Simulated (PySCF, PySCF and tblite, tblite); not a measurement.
# C₆H₁₀O: a path driven as ring inversion, and NMR exchange

How fast is ring inversion in C₆H₁₀O (`C[C@@H]1CCC(=O)C1`), and when do the exchanging lines merge?

Computed with tblite 0.8.0 (tight binding) and PySCF 2.14.0 (DFT, with response routines of our own); each step states its level. Atoms count from 0 throughout.

## Step 1: The starting structure

17 atoms, charge 0, multiplicity 1; geometry from: force field or distance geometry start.

Bonds of the start (Å): C0–C1 1.50, C0–H7 1.09, C0–H8 1.10, C0–H9 1.09, C1–C2 1.53, C1–C6 1.53, C1–H10 1.11, C2–C3 1.51, C2–H11 1.10, C2–H12 1.09, C3–C4 1.52, C3–H13 1.10, C3–H14 1.08, C4–C6 1.51, C4–O5 1.22, C6–H15 1.11, C6–H16 1.09.

## Step 2: GFN2-xTB relaxation, start minimum

Job settings and geometry (Å):

```
{"job": {"xc": "GFN2-xTB", "basis": "xTB", "kind": "relax"}, "charge": 0, "multiplicity": 1}
C     -1.997300     0.300000    -0.144800
C     -0.636300     0.095900     0.458900
C      0.423400     1.067100    -0.063800
C      1.748400     0.458300     0.319100
C      1.434100    -1.022900     0.268600
O      2.280000    -1.902600     0.291300
C     -0.044100    -1.282700     0.148300
H     -2.713300    -0.424100     0.252800
H     -2.377600     1.300700     0.091000
H     -1.984500     0.197100    -1.229500
H     -0.706800     0.207500     1.556600
H      0.290100     2.072600     0.350800
H      0.343000     1.150600    -1.149700
H      2.027700     0.709900     1.351200
H      2.541800     0.729000    -0.367600
H     -0.365700    -2.036100     0.890700
H     -0.270000    -1.608100    -0.864500
```

Run with:

```console
$ OMP_NUM_THREADS=1 python ens_run.py task.json out
```

This one command runs the whole study; its stages follow in the order run.

Log:

```text
step      E/eV     max force
  0    -599.09702    2.312
  1    -599.12620    2.731
  2    -599.16887    0.398
  3    -599.18124    0.415
  4    -599.19296    0.151
  5    -599.19439    0.107
  6    -599.19676    0.147
  7    -599.19808    0.144
  8    -599.19940    0.076
  9    -599.19994    0.047
 10    -599.20019    0.040
 11    -599.20033    0.035
 12    -599.20049    0.027
 13    -599.20060    0.025
 14    -599.20067    0.020
 15    -599.20071    0.018
 16    -599.20077    0.017
 17    -599.20083    0.023
 18    -599.20088    0.019
 19    -599.20092    0.017
 20    -599.20096    0.016
 21    -599.20100    0.020
 22    -599.20103    0.020
 23    -599.20105    0.013
 24    -599.20108    0.013
 25    -599.20109    0.010
 26    -599.20111    0.009
 27    -599.20111    0.008
 28    -599.20112    0.008
 29    -599.20113    0.009
 30    -599.20114    0.011
 31    -599.20115    0.011
 32    -599.20116    0.009
 33    -599.20117    0.007
 34    -599.20118    0.007
 35    -599.20119    0.009
 36    -599.20120    0.012
 37    -599.20121    0.011
 38    -599.20122    0.006
 39    -599.20123    0.006
 40    -599.20123    0.005
 41    -599.20124    0.005
 42    -599.20124    0.007
 43    -599.20125    0.006
 44    -599.20125    0.005
 45    -599.20125    0.005
 46    -599.20126    0.005
 47    -599.20126    0.006
 48    -599.20127    0.006
 49    -599.20127    0.004
 50    -599.20127    0.003
```

The energy fell by 0.104 eV, and the atoms moved 0.03 Å (root mean square).

## Step 3: Relaxed scan, ring torsion 1 driven

Job settings and geometry (Å):

```
{"job": {"xc": "GFN2-xTB", "basis": "xTB", "coordinate": [["t", [1, 2, 3, 4], 1.0]], "kind": "drive"}, "charge": 0, "multiplicity": 1}
C     -2.019451     0.299799    -0.150571
C     -0.646311     0.109840     0.477118
C      0.406876     1.090066    -0.056466
C      1.738713     0.436420     0.297683
C      1.469028    -1.053988     0.265334
O      2.299966    -1.921226     0.300048
C     -0.027795    -1.258457     0.184468
H     -2.723263    -0.429920     0.243130
H     -2.401438     1.295070     0.065038
H     -1.966469     0.179261    -1.230818
H     -0.730010     0.236583     1.561697
H      0.299976     2.084385     0.374332
H      0.308409     1.174895    -1.140396
H      2.044324     0.689284     1.316052
H      2.558642     0.703919    -0.367439
H     -0.357448    -2.049685     0.856404
H     -0.260747    -1.574216    -0.836189
```

Log:

```text
point  coordinate     E/eV
  0     15.600     -599.17280
  1      0.500     -599.12160
  2    -15.200     -599.09223
  3    -30.200     -599.18999
```

The highest point is number 2, 1.9 kcal/mol above the first.

## Step 4: Nudged elastic band, leg 1

The job, as its differences from that of step 3:

```diff
@@ -1,2 +1,2 @@
-{"job": {"xc": "GFN2-xTB", "basis": "xTB", "coordinate": [["t", [1, 2, 3, 4], 1.0]], "kind": "drive"}, "charge": 0, "multiplicity": 1}
+{"job": {"xc": "GFN2-xTB", "basis": "xTB", "kind": "neb"}, "charge": 0, "multiplicity": 1}
 C     -2.019451     0.299799    -0.150571
```

Log:

```text
image   E - E0 / eV
  0       0.0000
  1       0.0398
  2       0.0955
  3       0.1076
  4       0.1027
  5       0.0470
  6       0.0091
```

The highest point is number 3, 2.5 kcal/mol above the first.

## Step 5: Saddle search, leg 1

Job settings and geometry (Å):

```
{"job": {"xc": "GFN2-xTB", "basis": "xTB", "kind": "saddle"}, "charge": 0, "multiplicity": 1}
C     -1.896235     0.269357    -0.529893
C     -0.712360     0.091947     0.414385
C      0.389787     1.153624     0.175281
C      1.686975     0.405018    -0.130753
C      1.450782    -1.029844     0.278915
O      2.296203    -1.835732     0.558267
C     -0.038293    -1.274006     0.243677
H     -2.622430    -0.527136    -0.382631
H     -2.391025     1.220431    -0.345424
H     -1.566165     0.247545    -1.566451
H     -1.078977     0.180836     1.440745
H      0.513623     1.771973     1.063764
H      0.112564     1.813829    -0.645992
H      2.559194     0.819743     0.372125
H      1.900395     0.395232    -1.202523
H     -0.338171    -2.003171     0.994235
H     -0.265867    -1.699648    -0.737726
```

Log:

```text
step      E/eV     max force
  0    -599.09367   0.0202
  1    -599.09568   0.1620
  2    -599.09493   0.0594
  3    -599.09420   0.0107
  4    -599.09478   0.0129
  5    -599.09527   0.0244
  6    -599.09565   0.0139
  7    -599.09601   0.0311
  8    -599.09620   0.0369
  9    -599.09625   0.0124
 10    -599.09626   0.0044
lowest wavenumbers (cm-1): -98.3 59.5 253.4 317.4 403.7 424.2
```

Point group C1; 1 imaginary mode, 98i cm⁻¹, carried by C2, C0, C3, H12. Steps downhill from it reached both ends.

## Step 6: Shieldings, start: PBE0/pcSseg-1 in dimethylsulfoxide

Job settings and geometry (Å):

```
{"job": {"kind": "nmr", "xc": "PBE0", "basis": "pcSseg-1", "solvent": "dimethylsulfoxide", "pop": false}, "charge": 0, "multiplicity": 1}
C     -2.019451     0.299799    -0.150571
C     -0.646311     0.109840     0.477118
C      0.406876     1.090066    -0.056466
C      1.738713     0.436420     0.297683
C      1.469028    -1.053988     0.265334
O      2.299966    -1.921226     0.300048
C     -0.027795    -1.258457     0.184468
H     -2.723263    -0.429920     0.243130
H     -2.401438     1.295070     0.065038
H     -1.966469     0.179261    -1.230818
H     -0.730010     0.236583     1.561697
H      0.299976     2.084385     0.374332
H      0.308409     1.174895    -1.140396
H      2.044324     0.689284     1.316052
H      2.558642     0.703919    -0.367439
H     -0.357448    -2.049685     0.856404
H     -0.260747    -1.574216    -0.836189
```

Log:

```text
coarse grid: 13808 points
cycle   1  E = -309.3207920649  dE =  9.526e-01  |g| = 7.767e-01  |ddm| = 3.592e+00
cycle   2  E = -309.0924571314  dE =  2.283e-01  |g| = 1.363e+00  |ddm| = 1.841e+00
cycle   3  E = -309.4358077648  dE = -3.434e-01  |g| = 1.639e-01  |ddm| = 1.324e+00
cycle   4  E = -309.4418967470  dE = -6.089e-03  |g| = 4.145e-02  |ddm| = 1.596e-01
cycle   5  E = -309.4422782860  dE = -3.815e-04  |g| = 9.014e-03  |ddm| = 4.073e-02
cycle   6  E = -309.4422955349  dE = -1.725e-05  |g| = 2.801e-03  |ddm| = 8.797e-03
cycle   7  E = -309.4422971791  dE = -1.644e-06  |g| = 5.384e-04  |ddm| = 2.608e-03
final grid: 132176 points
cycle   8  E = -309.4968032864  dE = -3.774e-05  |g| = 1.234e-02  |ddm| = 3.591e-02
cycle   9  E = -309.4967437705  dE =  5.952e-05  |g| = 2.164e-02  |ddm| = 2.579e-02
cycle  10  E = -309.4968347000  dE = -9.093e-05  |g| = 2.186e-03  |ddm| = 1.693e-02
cycle  11  E = -309.4968356931  dE = -9.930e-07  |g| = 1.649e-04  |ddm| = 1.652e-03
cycle  12  E = -309.4968356982  dE = -5.107e-09  |g| = 8.584e-05  |ddm| = 2.572e-04
cycle  13  E = -309.4968356998  dE = -1.655e-09  |g| = 1.896e-05  |ddm| = 8.150e-05
cycle  14  E = -309.4968356999  dE = -8.129e-11  |g| = 2.991e-06  |ddm| = 1.724e-05
converged SCF energy = -309.4968356999

GIAO shielding tensors (ppm)
atom      isotropic    diamagn.    paramagn.     s11        s22        s33       span
  0 C      164.825     245.552     -80.727    148.136    159.228    187.110     38.974
  1 C      151.247     248.118     -96.871    134.334    154.519    164.889     30.555
  2 C      152.445     248.813     -96.367    131.319    149.459    176.558     45.239
  3 C      143.484     252.562    -109.079    123.140    137.857    169.454     46.314
  4 C      -45.383     250.565    -295.948   -106.167    -95.394     65.412    171.579
  5 O     -270.596     397.766    -668.363   -815.151   -359.152    362.514   1177.665
  6 C      136.709     252.307    -115.598    118.553    132.699    158.874     40.321
  7 H       30.229      28.931       1.297     25.621     27.767     37.298     11.677
  8 H       30.350      29.088       1.261     25.981     27.969     37.099     11.118
  9 H       30.904      29.964       0.939     27.339     28.979     36.392      9.053
 10 H       29.486      32.297      -2.812     26.467     27.260     34.730      8.264
 11 H       29.517      30.982      -1.465     25.389     27.739     35.421     10.032
 12 H       30.257      31.793      -1.537     25.789     29.875     35.105      9.317
 13 H       29.302      29.480      -0.178     25.288     27.608     35.012      9.724
 14 H       29.378      29.403      -0.024     25.192     28.037     34.907      9.715
 15 H       29.337      30.592      -1.255     25.623     28.174     34.216      8.593
 16 H       29.854      31.014      -1.161     26.084     29.164     34.312      8.228
```

Wall time 19 s (1 thread of INTEL XEON PLATINUM 8581C at 2.10GHz, shared host); peak memory 0.98 GiB.

Key values: HOMO -7.12 eV, LUMO -0.43 eV; dipole 3.94 D.

## Step 7: Shieldings, saddle of leg 1: PBE0/pcSseg-1 in dimethylsulfoxide

Job settings and geometry (Å):

```
{"job": {"kind": "nmr", "xc": "PBE0", "basis": "pcSseg-1", "solvent": "dimethylsulfoxide", "pop": false}, "charge": 0, "multiplicity": 1}
C     -1.885688     0.261862    -0.547669
C     -0.718289     0.094867     0.419790
C      0.383944     1.157553     0.187213
C      1.685401     0.416485    -0.117110
C      1.446810    -1.035641     0.223590
O      2.297814    -1.865783     0.399051
C     -0.042845    -1.272954     0.271416
H     -2.636286    -0.506346    -0.374509
H     -2.356018     1.233495    -0.413493
H     -1.542879     0.183793    -1.577510
H     -1.103765     0.195906     1.438020
H      0.501874     1.775122     1.077225
H      0.107349     1.818149    -0.633814
H      2.542909     0.803286     0.431984
H      1.936530     0.458107    -1.179722
H     -0.296353    -1.970085     1.068986
H     -0.320506    -1.747817    -0.673450
```

Log:

```text
coarse grid: 13808 points
cycle   1  E = -309.3160185980  dE =  9.369e-01  |g| = 7.747e-01  |ddm| = 3.602e+00
cycle   2  E = -309.0895989630  dE =  2.264e-01  |g| = 1.358e+00  |ddm| = 1.837e+00
cycle   3  E = -309.4304382419  dE = -3.408e-01  |g| = 1.624e-01  |ddm| = 1.315e+00
cycle   4  E = -309.4364055091  dE = -5.967e-03  |g| = 4.155e-02  |ddm| = 1.576e-01
cycle   5  E = -309.4367917435  dE = -3.862e-04  |g| = 8.428e-03  |ddm| = 3.997e-02
cycle   6  E = -309.4368065344  dE = -1.479e-05  |g| = 2.844e-03  |ddm| = 8.567e-03
cycle   7  E = -309.4368082428  dE = -1.708e-06  |g| = 5.546e-04  |ddm| = 2.702e-03
final grid: 132176 points
cycle   8  E = -309.4910224280  dE = -3.049e-05  |g| = 1.246e-02  |ddm| = 3.084e-02
cycle   9  E = -309.4909610584  dE =  6.137e-05  |g| = 2.196e-02  |ddm| = 2.596e-02
cycle  10  E = -309.4910543831  dE = -9.332e-05  |g| = 2.137e-03  |ddm| = 1.701e-02
cycle  11  E = -309.4910553449  dE = -9.619e-07  |g| = 1.555e-04  |ddm| = 1.634e-03
cycle  12  E = -309.4910553496  dE = -4.630e-09  |g| = 7.723e-05  |ddm| = 2.319e-04
cycle  13  E = -309.4910553509  dE = -1.324e-09  |g| = 1.893e-05  |ddm| = 7.512e-05
cycle  14  E = -309.4910553510  dE = -8.129e-11  |g| = 2.761e-06  |ddm| = 1.670e-05
converged SCF energy = -309.4910553510

GIAO shielding tensors (ppm)
atom      isotropic    diamagn.    paramagn.     s11        s22        s33       span
  0 C      160.779     246.676     -85.897    145.494    153.862    182.982     37.488
  1 C      156.530     246.651     -90.121    134.785    164.534    170.273     35.489
  2 C      156.855     247.671     -90.816    128.199    158.520    183.846     55.647
  3 C      146.538     251.665    -105.127    122.915    138.878    177.819     54.904
  4 C      -46.356     250.563    -296.919   -104.678    -93.437     59.046    163.724
  5 O     -271.864     398.187    -670.051   -816.387   -351.423    352.218   1168.606
  6 C      138.077     251.443    -113.366    117.442    134.543    162.245     44.803
  7 H       30.437      29.275       1.162     25.788     28.123     37.398     11.610
  8 H       30.435      29.417       1.018     26.236     27.989     37.079     10.843
  9 H       30.712      30.383       0.329     27.298     29.141     35.697      8.399
 10 H       29.185      31.833      -2.648     25.798     26.680     35.078      9.281
 11 H       29.296      30.752      -1.456     24.356     27.915     35.616     11.260
 12 H       30.067      31.316      -1.249     25.617     29.865     34.720      9.103
 13 H       29.476      29.262       0.214     24.941     28.323     35.163     10.222
 14 H       29.034      29.476      -0.442     25.037     27.728     34.337      9.300
 15 H       29.208      30.451      -1.244     25.265     28.108     34.249      8.984
 16 H       29.650      30.713      -1.063     25.783     29.295     33.871      8.088
```

Run time: 25 s. Hardware: 1 thread of INTEL XEON PLATINUM 8581C at 2.10GHz, shared host; peak memory 0.84 GiB.

This run: HOMO -7.16 eV, LUMO -0.44 eV; dipole 3.86 D.

The fields below are evaluated on a grid from the run's orbitals.

Frontier orbitals at PBE0/pcSseg-1, with the share of their density that lies nearest to each atom:

| orbital | energy (eV) | lies on |
| --- | --- | --- |
| HOMO | -7.16 | O5 56 %; C3, C6 about 11 % each; C4 9 % |
| LUMO | -0.44 | C4 45 %; O5 26 %; H14, H16 about 7 % each |

ELF in a plane through or near 8 of the atoms.

Ten even steps from ' ' (0.00) to '@' (1.00):
```
                                                        
                                                        
                                                        
                            ....                        
                        ::++%%%%==                      
          ..--==..    ..**@@@@@@%%      ====..          
        ::**@@@@##--::--**@@@@@@**    ##@@@@%%--        
        ++@@@@@@@@==++%%==::##**..  ==@@@@@@@@%%..      
        --##@@@@##**--%%##++**++::==++@@@@@@@@**        
            --==++--==++::--**++####::::%%##--..        
          ..  ..**%%%%==..--**++##%%====@@%%**--        
      ::**##**++++**--##**++####----++@@@@@@@@%%..      
      ==##%%%%**%%..--@@++..==**::  ::@@@@@@@@@@..      
      ::##%%**++##==::==++++##**--    ==@@@@%%--        
      ..==##%%@@%%--    --++++==..      ..::            
        ..--++****::      ....                          
            ..::..                                      
                                                        
                                                        
                                                        
```
The map spans 10.4 Å across and 9.4 Å up, centred on the molecule. Atoms in the plane (x, y in Å): C0 (2.0, 0.1), C3 (-1.6, 0.7), C4 (-1.6, -0.8), O5 (-2.5, -1.6), C6 (-0.2, -1.3), H7 (2.6, -0.8), H8 (2.5, 0.9), H12 (0.2, 1.9).

On the surface of density 0.002 e/bohr³ the electrostatic potential runs from -2.14 V near O5 to 1.08 V near H14.

## Step 8: Shieldings, end: PBE0/pcSseg-1 in dimethylsulfoxide

Job settings and geometry (Å):

```
{"job": {"kind": "nmr", "xc": "PBE0", "basis": "pcSseg-1", "solvent": "dimethylsulfoxide", "pop": false}, "charge": 0, "multiplicity": 1}
C     -1.593726     0.190483    -0.702667
C     -0.798623     0.108675     0.597190
C      0.340966     1.138549     0.632333
C      1.488477     0.477162    -0.126476
C      1.276235    -1.012955     0.040749
O      2.041262    -1.874967    -0.299567
C     -0.063957    -1.228312     0.709494
H     -2.385545    -0.555294    -0.711304
H     -2.050559     1.171948    -0.808720
H     -0.949095     0.013601    -1.560032
H     -1.483132     0.258719     1.436066
H      0.637830     1.322197     1.666236
H      0.043407     2.088518     0.191142
H      2.475794     0.768659     0.230456
H      1.451616     0.703686    -1.193998
H      0.132245    -1.483970     1.753716
H     -0.599411    -2.063567     0.259990
```

Log:

```text
coarse grid: 13808 points
cycle   1  E = -309.3200002069  dE =  9.551e-01  |g| = 7.769e-01  |ddm| = 3.579e+00
cycle   2  E = -309.0925974224  dE =  2.274e-01  |g| = 1.361e+00  |ddm| = 1.808e+00
cycle   3  E = -309.4349419805  dE = -3.423e-01  |g| = 1.659e-01  |ddm| = 1.300e+00
cycle   4  E = -309.4411048679  dE = -6.163e-03  |g| = 4.395e-02  |ddm| = 1.621e-01
cycle   5  E = -309.4415361101  dE = -4.312e-04  |g| = 8.290e-03  |ddm| = 4.231e-02
cycle   6  E = -309.4415498639  dE = -1.375e-05  |g| = 2.970e-03  |ddm| = 8.318e-03
cycle   7  E = -309.4415517482  dE = -1.884e-06  |g| = 5.747e-04  |ddm| = 2.730e-03
final grid: 132176 points
cycle   8  E = -309.4955099548  dE = -3.403e-05  |g| = 1.254e-02  |ddm| = 3.684e-02
cycle   9  E = -309.4954458795  dE =  6.408e-05  |g| = 2.229e-02  |ddm| = 2.568e-02
cycle  10  E = -309.4955421601  dE = -9.628e-05  |g| = 2.100e-03  |ddm| = 1.700e-02
cycle  11  E = -309.4955430817  dE = -9.216e-07  |g| = 1.744e-04  |ddm| = 1.566e-03
cycle  12  E = -309.4955430879  dE = -6.268e-09  |g| = 6.861e-05  |ddm| = 2.470e-04
cycle  13  E = -309.4955430889  dE = -9.564e-10  |g| = 2.245e-05  |ddm| = 7.173e-05
converged SCF energy = -309.4955430889

GIAO shielding tensors (ppm)
atom      isotropic    diamagn.    paramagn.     s11        s22        s33       span
  0 C      165.073     248.146     -83.073    140.029    167.494    187.696     47.667
  1 C      153.701     247.482     -93.781    138.395    157.811    164.897     26.502
  2 C      155.027     248.287     -93.260    136.808    152.819    175.454     38.646
  3 C      148.883     251.913    -103.030    131.698    137.632    177.318     45.621
  4 C      -46.056     249.639    -295.696   -106.942    -96.302     65.074    172.016
  5 O     -273.901     398.818    -672.719   -823.281   -366.879    368.457   1191.738
  6 C      137.389     252.293    -114.904    119.710    135.412    157.045     37.335
  7 H       30.639      29.886       0.753     26.098     28.149     37.671     11.573
  8 H       30.618      29.995       0.623     26.120     28.106     37.628     11.508
  9 H       30.697      30.862      -0.165     26.464     30.076     35.553      9.089
 10 H       29.198      31.747      -2.549     25.242     26.981     35.370     10.128
 11 H       29.491      30.857      -1.366     24.683     27.675     36.115     11.433
 12 H       29.886      30.973      -1.087     26.157     28.016     35.485      9.329
 13 H       29.476      29.054       0.422     25.140     28.058     35.231     10.092
 14 H       29.241      30.024      -0.783     25.365     27.919     34.438      9.073
 15 H       29.137      29.960      -0.823     25.226     27.006     35.179      9.953
 16 H       29.810      30.974      -1.164     25.889     29.265     34.276      8.386
```

Run time: 17 s. Hardware: 1 thread of INTEL XEON PLATINUM 8581C at 2.10GHz, shared host; peak memory 0.89 GiB.

Key values: HOMO -7.13 eV, LUMO -0.45 eV; dipole 3.95 D.

(Part 1 of 2 ends here.)

Hardware for the timed runs behind this: one thread of Intel Xeon Platinum 8581C. The machines were shared with other jobs.
